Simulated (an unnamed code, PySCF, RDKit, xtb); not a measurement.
**Solving C3H2KNa, step by step**

Only the formula C3H2KNa is given. Aim: find the structure of lowest free energy at 298.15 K, then its properties.

The funnel: GFN2-xTB relaxations, single points with a density functional, relaxations at r2SCAN-D4/def2-SVP, harmonic vibrations, and a last energy at a higher level. All values are calculated.

7 further runs of the same task are left out: 7 set aside as unsound or not needed.

## Step 1: Possible bonding patterns

All bonding patterns within simple valence rules are listed by program: one Lewis structure each, at most two rings and one unusual centre or charged pair. O–O, O–halogen and N–halogen bonds and N–N–N chains are not drawn. That gives 77 candidates.

c003 C=[C]([Na])[C][K]; c007 [K][C@@H]1C=[C+][Na-]1; c008 [CH]/[C]([Na])=[CH]/[K]; c015 [C]=[C]([K])[CH2][Na] (triplet); c025 [K][C]1=[CH][Na-][CH+]1; c034 [CH2+][K-][C]#[C][Na]; c048 [CH]/[C]([Na])=[CH]\[K] (triplet); c055 [CH]/[C]([Na])=[CH]\[K]; c063 [Na][C@@H]1C=[C]1[K]; c092 [C]=C[C@H]([Na])[K] (triplet); c110 C=C=[C+][Na-][K]; c130 [CH]/C=[C](/[Na])[K] (triplet); c147 [Na][C]/C=[CH]\[K]; c164 C#C[CH+][K-][Na]; c172 [K][Na-][c+]1cc1; c181 [Na][C@@H]1[C][C@@H]1[K] (triplet); c257 [CH2+][Na-][C]#[C][K]; c269 [K][CH2][C]1=[C+][Na-]1; c279 [C]=[C]([K])[CH2][Na]; c295 [Na][C]1=[C]([K])C1; c328 [CH]/[C]([Na])=[CH]/[K] (triplet); c337 C=[C]1[K-][C+]1[Na]; c340 [Na][C]1=C[C@@H]1[K]; c348 [C]=C[C@H]([Na])[K]; c353 C#[C][K-][CH+][Na]; c363 [Na][C]1([K])[C]C1 (triplet); c364 [Na][C]/C=[CH]/[K] (triplet); c379 [Na]/[CH]=C\[C][K] (triplet); c381 [Na][C]1([K])[C]C1; c384 [CH]/[C]([K])=[CH]/[Na] (triplet); c404 [CH]/C=[C](/[Na])[K]; c411 [Na][C@H]1[C+]2[K-][C@@H]21; c417 [CH]/[C]([K])=[CH]\[Na]; c452 [Na][C@H]1[C][C@@H]1[K] (triplet); c463 [CH]/[C]([K])=[CH]\[Na] (triplet); c486 C#[C][Na-][CH+][K]; c502 [Na][C@@H]1[C+]2[K-][C@@H]21; c504 [Na][C@H]1[C][C@@H]1[K]; c512 [K][C@]12C[C+]1[Na-]2; c536 [Na][K-][c+]1cc1; and 37 more.

Candidates are built by distance geometry, with a force field where one applies, in up to four conformers (letters a to d). 6 starts with atoms placed at random are added, to find patterns that the rules miss.

## Step 2: First filter: tight binding

All 97 starts are relaxed the same way. One of them, c906a (enumerated, embedded by distance geometry and UFF), in full:

start.xyz

```xyz
7
c906a
C     -1.265973    -0.768756    -0.457264
C     -0.385776    -0.440887    -1.371839
C      1.058485    -0.409325    -1.819912
K      3.520872    -1.085641    -1.303788
Na    -0.183739     0.532949    -3.263567
H     -2.343737    -0.553310    -0.638976
H     -0.891126    -1.327936     0.352562
```

Command:

```
$ xtb start.xyz --gfn 2 --opt
```

The program printed, cut to the lines that bear on the results:

```text
* xtb version 6.7.1
[...]
          :  # basis functions                  22          :
[...]
          :  # electrons                        16          :
[...]
          :  Hamiltonian                  GFN2-xTB          :
[...]
          :  net charge                          0          :
          :  unpaired electrons                  0          :
[...]
   *** convergence criteria satisfied after 47 iterations ***
[...]
   *** GEOMETRY OPTIMIZATION CONVERGED AFTER 36 ITERATIONS ***
[...]
   *** convergence criteria satisfied after 3 iterations ***
[...]
         ::                     SUMMARY                     ::
         :::::::::::::::::::::::::::::::::::::::::::::::::::::
         :: total energy              -7.718747814524 Eh    ::
         :: gradient norm              0.000397596931 Eh/a0 ::
         :: HOMO-LUMO gap              0.598668297610 eV    ::
         ::.................................................::
         :: SCC energy                -7.880742291532 Eh    ::
         :: -> isotropic ES            0.046788234038 Eh    ::
         :: -> anisotropic ES          0.001834884003 Eh    ::
         :: -> anisotropic XC          0.009344150754 Eh    ::
         :: -> dispersion             -0.003375238795 Eh    ::
         :: repulsion energy           0.161994477009 Eh    ::
         :: add. restraining           0.000000000000 Eh    ::
         :: total charge              -0.000000000000 e     ::
         :::::::::::::::::::::::::::::::::::::::::::::::::::::
[...]
         8        2.0000           -0.2421523              -6.5893 (HOMO)
         9        0.0000           -0.2201517              -5.9906 (LUMO)
[...]
          | TOTAL ENERGY               -7.718747814524 Eh   |
          | GRADIENT NORM               0.000397596931 Eh/α |
          | HOMO-LUMO GAP               0.598668297610 eV   |
           -------------------------------------------------
[...]
```

## Step 3: What the search left


| label | start | SMILES after | spin | energy (kcal/mol) | note |
| --- | --- | --- | --- | --- | --- |
| c003a | drawn and random | [CH2][C][C]1[Na][K]1 ‡ | singlet | 0.0 | bonds changed |
| c337a | drawn | [CH2][C][C]1[Na][K]1 ‡ | singlet | 0.0 | bonds changed |
| c110a | drawn | [CH2][C][C]1[Na][K]1 ‡ | singlet | 0.0 | bonds changed |
| c983b | drawn | [CH2][C][C]1[Na][K]1 ‡ | singlet | 0.1 | bonds changed |
| c694a | drawn | [CH2][C]1[C][Na][K]1 ‡ | singlet | 0.2 | bonds changed |
| c279b | drawn | [CH2][C]1[C]2[K][Na]12 ‡ | singlet | 1.1 | bonds changed |
| c574a | drawn | [Na][C][C][CH2][K] ‡ | singlet | 6.2 |  |
| c269b | drawn | [Na][C][C][CH2][K] ‡ | singlet | 6.2 | bonds changed |
| c269a | drawn | [C]1[Na][C]12[CH2][K]2 ‡ | singlet | 6.3 | bonds changed |
| c023 | random and drawn | [CH2]1[K]2[C]3[Na][C]132 ‡ | singlet | 6.4 |  |
| c279a | drawn and random | [CH2]1[Na]2[C]3[K][C]132 ‡ | singlet | 6.5 | bonds changed |
| c015a | drawn | [CH2][C]1[C]2[Na][K]12 ‡ | triplet | 10.2 | bonds changed |
| c982a | drawn | [CH2][C]1[C]2[Na][K]12 ‡ | triplet | 10.2 | bonds changed |
| c648a | drawn | [CH2][C]1[C]2[Na][K]12 ‡ | triplet | 10.2 | bonds changed |
| c982b | drawn | [CH2][C]1[C]2[Na][K]12 ‡ | triplet | 10.2 | bonds changed |
| c015b | drawn | [CH2][C]1[C]2[K][Na]12 ‡ | triplet | 11.7 | bonds changed |
| c657a | drawn | [CH]1[K][Na]2[CH][C]12 ‡ | singlet | 11.7 | bonds changed |
| c782a | drawn | [CH]1[K][Na]2[CH][C]12 ‡ | singlet | 11.7 | bonds changed |
| c008a | drawn | [CH][C][CH]1[Na][K]1 ‡ | singlet | 12.6 | bonds changed |
| c961a | drawn | [CH][C][CH]1[Na][K]1 ‡ | singlet | 12.6 | bonds changed |
| c814a | drawn | [CH][C][CH]1[Na][K]1 ‡ | singlet | 12.6 |  |
| c711a | drawn | [CH][C]1[CH]2[Na][K]12 ‡ | singlet | 14.8 | bonds changed |

‡ marks the bonded skeleton alone, with all bonds drawn single: no Lewis structure was assigned that passes a check against the bond lengths.

GFN2-xTB has no spin polarisation, so it can't rank spin states and is rough for open shells.

## Step 4: Single points on the low minima

A choice of the minima (the low ones first, few conformers of a pattern, up to a cap) and the lowest that fell apart get a single point at r2SCAN-D4/def2-SVP on the tight-binding geometry, and one at HF/STO-3G for comparison. The lowest singlets are also tried as triplets at the same geometry (label ending in t). Within 40 kcal/mol but not screened, among others: c694a, c279b, c648a, c982b, c814a, c711a, c164a, c055a, c775a, c381a and 16 more. The first, c003a:

input.yaml

```yaml
crystal:
  periodic: [false, false, false]
  atoms:
    - {symbol: C, position_ang: [-1.040008, -1.189356, -0.185077]}
    - {symbol: C, position_ang: [-0.316095, -0.781109, -1.256305]}
    - {symbol: C, position_ang: [0.182612, -0.691258, -2.404523]}
    - {symbol: K, position_ang: [2.871681, 0.090872, -1.701389]}
    - {symbol: Na, position_ang: [0.432103, 1.432138, -3.351729]}
    - {symbol: H, position_ang: [-2.046212, -0.831760, -0.015738]}
    - {symbol: H, position_ang: [-0.714358, -2.011937, 0.438345]}
basis:
  gaussian: {orbitals: def2-SVP}
hamiltonian: {xc: {name: r2SCAN}, dispersion: d4}
scf: {lower_state_search: "off"}
```

Command:

```
$ dft run input.yaml --threads 1 --pin off --max-ram 2610MiB --events-out events.jsonl --progress --plain --runs-dir runs
```

The program printed, cut to the lines that bear on the results:

```text
Warning: RAYON_NUM_THREADS=1 ignored (pool sized by the plan → 1); use --threads N
Functional definition: r2SCAN
  name "r2SCAN"
[...]
1041 factors; their error is unknown
[...]
mean field -23871.40964220 eV, -877.2581237282 hartree, gradient 1.8e-6 eV, S^2 0.000000; 0 other end points of the search recorded, 0 dependent functions left out
reference -23871.40965959 eV, -877.2581243672 hartree; 25, 25 occupied and 66, 66 virtual orbitals, 1041 factors
Total energy: -23871.44306602 eV, -877.2593520311 hartree
Checks for a lower state left out: stability, starts, cluster_reference, orbital_swaps, neighbouring_geometries, increment
```

Wall time 1.9 s (1 thread of Intel Xeon 6975P-C (Granite Rapids), shared host).

Relative energies in kcal/mol, each column from its lowest structure that stays in one piece:

| label | SMILES | spin | GFN2-xTB | HF/STO-3G | r2SCAN-D4/def2-SVP |
| --- | --- | --- | --- | --- | --- |
| c023 | [CH2]1[K]2[C]3[Na][C]132 ‡ | singlet | 6.4 | 31.4 | 0.0 |
| c279a | [CH2]1[Na]2[C]3[K][C]132 ‡ | singlet | 6.5 | 23.2 | 0.6 |
| c982a | [CH2][C]1[C]2[Na][K]12 ‡ | triplet | 10.2 | 0.2 | 5.3 |
| c015a | [CH2][C]1[C]2[Na][K]12 ‡ | triplet | 10.2 | 0.0 | 5.4 |
| c269a | [C]1[Na][C]12[CH2][K]2 ‡ | singlet | 6.3 | 34.9 | 6.2 |
| c015b | [CH2][C]1[C]2[K][Na]12 ‡ | triplet | 11.7 | 2.7 | 7.1 |
| c574a | [Na][C][C][CH2][K] ‡ | singlet | 6.2 | 31.5 | 11.9 |
| c269b | [Na][C][C][CH2][K] ‡ | singlet | 6.2 | 30.5 | 12.3 |
| c003a | [CH2][C][C]1[Na][K]1 ‡ | singlet | 0.0 | 52.7 | 18.2 |
| c337a | [CH2][C][C]1[Na][K]1 ‡ | singlet | 0.0 | 53.5 | 18.2 |
| c983b | [CH2][C][C]1[Na][K]1 ‡ | singlet | 0.1 | 55.7 | 18.3 |
| c110a | [CH2][C][C]1[Na][K]1 ‡ | singlet | 0.0 | 55.7 | 18.3 |
| c782a | [CH]1[K][Na]2[CH][C]12 ‡ | singlet | 11.7 | 68.2 | 21.9 |
| c657a | [CH]1[K][Na]2[CH][C]12 ‡ | singlet | 11.7 | 67.2 | 22.7 |
| c023t | [CH2]1[K]2[C]3[Na][C]132 ‡ | triplet | – | – | 26.6 |
| c269at | [C]1[Na][C]12[CH2][K]2 ‡ | triplet | – | – | 28.3 |
| c279at | [CH2]1[Na]2[C]3[K][C]132 ‡ | triplet | – | – | 28.8 |
| c961a | [CH][C][CH]1[Na][K]1 ‡ | singlet | 12.6 | 65.5 | 37.7 |
| c008a | [CH][C][CH]1[Na][K]1 ‡ | singlet | 12.6 | 65.5 | 37.7 |

‡ marks the bonded skeleton alone, with all bonds drawn single: no Lewis structure was assigned that passes a check against the bond lengths.

Measured from c023, GFN2-xTB misplaces c008a by 31 kcal/mol against r2SCAN-D4/def2-SVP, so minima dropped on its energies alone could hide the lowest isomer.

## Step 5: Relaxing the best candidates

6 candidates are relaxed at r2SCAN-D4/def2-SVP (chosen among the lowest in one piece, with other spins of them); 1 did not finish. The first, c023:

input.yaml

```yaml
crystal:
  periodic: [false, false, false]
  atoms:
    - {symbol: C, position_ang: [-0.817956, 1.010840, -0.529019]}
    - {symbol: C, position_ang: [0.365720, 0.436484, 0.013931]}
    - {symbol: C, position_ang: [1.103967, -0.338488, 0.637747]}
    - {symbol: K, position_ang: [-1.738097, -1.155942, 0.829060]}
    - {symbol: Na, position_ang: [2.941060, 0.704438, 0.145798]}
    - {symbol: H, position_ang: [-0.892199, 0.985934, -1.617293]}
    - {symbol: H, position_ang: [-1.079264, 1.994365, -0.136224]}
basis:
  gaussian:
    orbitals: def2-SVP
relax:
  f_tol: 0.003
hamiltonian:
  xc: r2scan
  dispersion: d4
scf:
  lower_state_search: off
```

Command:

```
$ dft run input.yaml --threads 1 --pin off --max-ram 2610MiB --events-out events.jsonl --progress --plain --runs-dir runs
```

The program printed, cut to the lines that bear on the results:

```text
Warning: RAYON_NUM_THREADS=1 ignored (pool sized by the plan → 1); use --threads N
[...]
[... 2 set-up lines as earlier in the session ...]
[...]
1041 factors; their error is unknown
[...]
mean field -23872.19810350 eV, -877.2870991467 hartree, gradient 4.0e-6 eV, S^2 0.000000; 0 other end points of the search recorded, 0 dependent functions left out
[...]
reference -23872.19812617 eV, -877.2870999798 hartree; 25, 25 occupied and 66, 66 virtual orbitals, 1041 factors
[...]
Atom 3 at    -1.573231    -1.263011     0.926276 Å, force     0.000155     0.000350    -0.000130 eV/Å
Atom 4 at     2.908543     0.692876     0.154524 Å, force    -0.000044     0.000210    -0.000158 eV/Å
Atom 5 at    -0.878517     1.050019    -1.677828 Å, force     0.000146     0.000032    -0.000647 eV/Å
Atom 6 at    -1.066981     2.076706    -0.171792 Å, force     0.000026     0.000526     0.000384 eV/Å
Dipole moment:    -0.000983    -0.401153     0.273106 e Å
Checks for a lower state left out: stability, starts, cluster_reference, orbital_swaps, neighbouring_geometries, increment
```

Run time: 22 s. Hardware: 1 thread of Intel Xeon 6975P-C (Granite Rapids), shared host.

Energy change by step (eV): 0.0000, -0.1674, -0.1842, -0.0801, -0.1915, -0.1918, -0.1917, -0.1918, -0.1918.

After the run. Bond lengths: C1–C2 1.406 Å, C2–C3 1.282 Å, C1–K4 2.900 Å, C2–K4 2.647 Å, C3–K4 2.738 Å, C3–Na5 2.251 Å, C1–H6 1.101 Å, C1–H7 1.101 Å. Some angles: C1–C2–C3 165.8°, C1–C2–K4 85.6°, C3–C2–K4 80.2°, C2–C1–K4 65.5°, C2–C3–K4 72.3°, C2–C3–Na5 93.4°, K4–C3–Na5 165.6°, C1–K4–C2 28.9°, C1–K4–C3 56.4°, C2–K4–C3 27.5°.

## Step 6: Ranking at r2SCAN-D4/def2-SVP

| label | spin | r2SCAN-D4/def2-SVP (kcal/mol) | r2SCAN-D4/def2-SVP, relaxed (kcal/mol) | time | note |
| --- | --- | --- | --- | --- | --- |
| c023 | singlet | 0.0 | 0.0 | 22 s |  |
| c269a | singlet | 6.2 | 0.0 | 32 s | same minimum as c023 |
| c279a | singlet | 0.6 | 1.3 | 34 s |  |
| c015a | triplet | 5.4 | 7.1 | 92 s | same minimum as c982a |
| c982a | triplet | 5.3 | 7.1 | 2 min |  |

c023: Bond lengths: C1–C2 1.406 Å, C2–C3 1.282 Å, C1–K4 2.900 Å, C2–K4 2.647 Å, C3–K4 2.738 Å, C3–Na5 2.251 Å, C1–H6 1.101 Å, C1–H7 1.101 Å. Some angles: C1–C2–C3 165.8°, C1–C2–K4 85.6°, C3–C2–K4 80.2°, C2–C1–K4 65.5°, C2–C3–K4 72.3°, C2–C3–Na5 93.4°, K4–C3–Na5 165.6°, C1–K4–C2 28.9°, C1–K4–C3 56.4°, C2–K4–C3 27.5°.

c269a: Bond lengths: C1–C2 1.406 Å, C2–C3 1.282 Å, C1–K4 2.900 Å, C2–K4 2.646 Å, C3–K4 2.738 Å, C3–Na5 2.251 Å, C1–H6 1.101 Å, C1–H7 1.101 Å. Some angles: C1–C2–C3 165.9°, C1–C2–K4 85.6°, C3–C2–K4 80.3°, C2–C1–K4 65.5°, C2–C3–K4 72.3°, C2–C3–Na5 93.2°, K4–C3–Na5 165.5°, C1–K4–C2 28.9°, C1–K4–C3 56.4°, C2–K4–C3 27.5°.

c279a: Bond lengths: C1–C2 1.275 Å, C2–C3 1.422 Å, C1–K4 2.649 Å, C2–K4 2.707 Å, C1–Na5 2.479 Å, C2–Na5 2.250 Å, C3–Na5 2.559 Å, C3–H6 1.102 Å, C3–H7 1.102 Å. Some angles: C1–C2–C3 169.7°, C1–C2–K4 73.7°, C1–C2–Na5 84.6°, C3–C2–K4 116.5°, C3–C2–Na5 85.2°, K4–C2–Na5 158.3°, C2–C1–K4 78.8°, C2–C1–Na5 64.6°, K4–C1–Na5 143.4°, C2–C3–Na5 61.2°.

c015a: Bond lengths: C1–C2 1.269 Å, C2–C3 1.373 Å, C1–K4 2.795 Å, C2–K4 2.977 Å, C1–Na5 2.371 Å, C3–H6 1.097 Å, C3–H7 1.097 Å. Angles: C1–C2–C3 177.0°, C1–C2–K4 69.3°, C3–C2–K4 107.7°, C2–C1–K4 85.5°, C2–C1–Na5 174.3°, K4–C1–Na5 88.8°, C1–K4–C2 25.2°, C2–C3–H6 121.5°, C2–C3–H7 121.5°, H6–C3–H7 116.9°.

## Step 7: Vibrations and thermal terms

The lowest few in one piece go on as finalists. Harmonic vibrations at r2SCAN-D4/def2-SVP test each finalist and give the zero-point energy and the thermal terms. The first, c023:

input.yaml

```yaml
crystal:
  periodic: [false, false, false]
  atoms:
    - {symbol: C, position_ang: [-0.796404, 1.090257, -0.580218]}
    - {symbol: C, position_ang: [0.272865, 0.403640, 0.021628]}
    - {symbol: C, position_ang: [1.016956, -0.412856, 0.671408]}
    - {symbol: K, position_ang: [-1.573231, -1.263011, 0.926276]}
    - {symbol: Na, position_ang: [2.908543, 0.692876, 0.154524]}
    - {symbol: H, position_ang: [-0.878517, 1.050019, -1.677828]}
    - {symbol: H, position_ang: [-1.066981, 2.076706, -0.171792]}
basis:
  gaussian: {orbitals: def2-SVP}
hamiltonian: {xc: r2scan, dispersion: d4}
scf: {lower_state_search: off}
phonons: {}
```

Command:

```
$ dft run input.yaml --threads 1 --pin off --max-ram 2610MiB --events-out events.jsonl --progress --plain --runs-dir runs
```

The program printed, cut to the lines that bear on the results:

```text
Warning: RAYON_NUM_THREADS=1 ignored (pool sized by the plan → 1); use --threads N
[... 2 set-up lines as earlier in the session ...]
[...]
1041 factors; their error is unknown
[...]
mean field -23872.38968797 eV, -877.2941397459 hartree, gradient 3.7e-6 eV, S^2 0.000000; 0 other end points of the search recorded, 0 dependent functions left out
[...]
reference -23872.38971180 eV, -877.2941406217 hartree; 25, 25 occupied and 66, 66 virtual orbitals, 1041 factors
[...]
Atom 5 at    -0.878517     1.050019    -1.677828 Å, force     0.000129     0.000018    -0.000658 eV/Å
Atom 6 at    -1.066981     2.076706    -0.171792 Å, force     0.000007     0.000519     0.000392 eV/Å
Dipole moment:    -0.000974    -0.401147     0.273103 e Å
Vibrations: 51.20 68.12 157.19 233.96 360.96 402.73 431.10 591.18 614.81 1032.03 1038.87 1412.60 1886.43 3055.12 3121.91 cm⁻¹, zero-point energy 0.896295 eV
Checks for a lower state left out: stability, starts, cluster_reference, orbital_swaps, neighbouring_geometries, increment
```

Wall time 90 s (1 thread of Intel Xeon 6975P-C (Granite Rapids), shared host).

## Step 8: Zero-point energy and free-energy terms

At 298.15 K and 1 atm, ideal gas, rigid rotor and harmonic oscillator:

| label | SMILES | spin | point group | lowest mode (cm⁻¹) | zero-point (kcal/mol) | G − E (kcal/mol) |
| --- | --- | --- | --- | --- | --- | --- |
| c023 | [CH2]1[K]2[C]3[Na][C]132 ‡ | singlet | Cs | 51 | 20.7 | 0.3 |
| c279a | [CH2]1[Na]2[C]3[K][C]132 ‡ | singlet | Cs | 52 | 20.6 | 0.2 |
| c982a | [CH2][C]1[C]2[Na][K]12 ‡ | triplet | Cs | 60 | 20.2 | -1.7 |

‡ marks the bonded skeleton alone, with all bonds drawn single: no Lewis structure was assigned that passes a check against the bond lengths.

## Step 9: Energies at the top level

Each finalist gets a single point at CCSD(T)/def2-SVP + MP2/def2-TZVPP - MP2/def2-SVP.

c023, CCSD(T)/def2-SVP:

Edit input.yaml of step 7 so:

```diff
@@ -1 +1,4 @@
+basis:
+  gaussian:
+    orbitals: def2-SVP
 crystal:
@@ -10,6 +13,4 @@
     - {symbol: H, position_ang: [-1.066981, 2.076706, -0.171792]}
-basis:
-  gaussian: {orbitals: def2-SVP}
-hamiltonian: {xc: r2scan, dispersion: d4}
-scf: {lower_state_search: off}
-phonons: {}
+correlation:
+  method: ccsd_t
+  frozen_orbitals: {K: 5, C: 1, Na: 1, H: 0}
```

Command:

```
$ dft run input.yaml --threads 1 --pin off --max-ram 2610MiB --events-out events.jsonl --progress --plain --runs-dir runs
```

The program printed, cut to the lines that bear on the results:

```text
Warning: RAYON_NUM_THREADS=1 ignored (pool sized by the plan → 1); use --threads N
Functional definition: HF
  name "HF"
[...]
907 factors; integrals over basis functions are off by at most 7.6e-4 eV
[...]
mean field -23822.25031823 eV, -875.4515518938 hartree, gradient 2.8e-6 eV, S^2 0.000000; 1 other end points of the search recorded, 0 dependent functions left out
9 core orbitals not correlated: weight in the atoms' cores, before any rotation towards them, 1.000 or more for the frozen orbitals, at most 0.000 for the correlated occupied ones
reference -23822.25031823 eV, -875.4515518938 hartree; 16, 16 occupied and 66, 66 virtual orbitals, 907 factors
second order -12.52849399 eV of doubles, -0.00000000 eV of singles
cycle   1  -12.56839168 eV  change   -4.0e-2 eV  update   1.1e-1
[...]
cycle  13  -13.06165967 eV  change   -9.5e-7 eV  update   2.7e-5
perturbative correction -0.58714492 eV, -0.0215771777 hartree
Total energy: -23835.89912282 eV, -875.9531362110 hartree
```

It took 8.1 s on 1 thread of Intel Xeon 6975P-C (Granite Rapids), shared host.

## Step 10: c023 at MP2/def2-TZVPP

Edit input.yaml of step 9 so:

```diff
@@ -1,4 +1 @@
-basis:
-  gaussian:
-    orbitals: def2-SVP
 crystal:
@@ -13,4 +10,7 @@
     - {symbol: H, position_ang: [-1.066981, 2.076706, -0.171792]}
+basis:
+  gaussian:
+    orbitals: def2-TZVPP
 correlation:
-  method: ccsd_t
+  method: mp2
   frozen_orbitals: {K: 5, C: 1, Na: 1, H: 0}
```

Command:

```
$ dft run input.yaml --threads 1 --pin off --max-ram 2610MiB --events-out events.jsonl --progress --plain --runs-dir runs
```

The program printed, cut to the lines that bear on the results:

```text
Warning: RAYON_NUM_THREADS=1 ignored (pool sized by the plan → 1); use --threads N
[... 2 set-up lines as earlier in the session ...]
[...]
1343 factors; integrals over basis functions are off by at most 9.8e-4 eV
[...]
mean field -23829.48769228 eV, -875.7175204844 hartree, gradient 2.8e-6 eV, S^2 0.000000; 2 other end points of the search recorded, 0 dependent functions left out
9 core orbitals not correlated: weight in the atoms' cores, before any rotation towards them, 1.000 or more for the frozen orbitals, at most 0.000 for the correlated occupied ones
reference -23829.48769228 eV, -875.7175204844 hartree; 16, 16 occupied and 161, 161 virtual orbitals, 1343 factors
second order -22.53215167 eV of doubles, -0.00000000 eV of singles
Total energy: -23852.01984395 eV, -876.5455617853 hartree
```

Wall time 6 s (1 thread of Intel Xeon 6975P-C (Granite Rapids), shared host).

## Step 11: c279a at CCSD(T)/def2-SVP

input.yaml

```yaml
crystal:
  periodic: [false, false, false]
  atoms:
    - {symbol: C, position_ang: [-1.665022, -1.040699, 0.287791]}
    - {symbol: C, position_ang: [-0.745178, -0.288874, -0.174594]}
    - {symbol: C, position_ang: [0.406424, 0.487881, -0.478244]}
    - {symbol: K, position_ang: [-2.750029, -0.241123, -1.992416]}
    - {symbol: Na, position_ang: [0.358260, -0.842221, 1.706924]}
    - {symbol: H, position_ang: [0.327849, 1.585317, -0.421252]}
    - {symbol: H, position_ang: [1.074243, 0.141725, -1.283225]}
basis:
  gaussian: {orbitals: def2-SVP}
correlation: {method: ccsd_t, frozen_orbitals: {K: 5, C: 1, Na: 1, H: 0}}
total_charge: 0
```

Command:

```
$ dft run input.yaml --threads 1 --pin off --max-ram 2610MiB --events-out events.jsonl --progress --plain --runs-dir runs
```

The program printed, cut to the lines that bear on the results:

```text
Warning: RAYON_NUM_THREADS=1 ignored (pool sized by the plan → 1); use --threads N
[... 2 set-up lines as earlier in the session ...]
[...]
907 factors; integrals over basis functions are off by at most 8.2e-4 eV
[...]
mean field -23822.27416824 eV, -875.4524283655 hartree, gradient 2.8e-6 eV, S^2 0.000000; 0 other end points of the search recorded, 0 dependent functions left out
9 core orbitals not correlated: weight in the atoms' cores, before any rotation towards them, 1.000 or more for the frozen orbitals, at most 0.000 for the correlated occupied ones
reference -23822.27416824 eV, -875.4524283655 hartree; 16, 16 occupied and 66, 66 virtual orbitals, 907 factors
second order -12.49365673 eV of doubles, -0.00000000 eV of singles
cycle   1  -12.55823367 eV  change   -6.5e-2 eV  update   1.0e-1
[...]
cycle  13  -13.04273274 eV  change   -7.5e-6 eV  update   2.6e-5
perturbative correction -0.57098880 eV, -0.0209834514 hartree
Total energy: -23835.88788978 eV, -875.9527234042 hartree
```

Run time: 8.1 s. Hardware: 1 thread of Intel Xeon 6975P-C (Granite Rapids), shared host.

(Continued in part 2 of 2.)
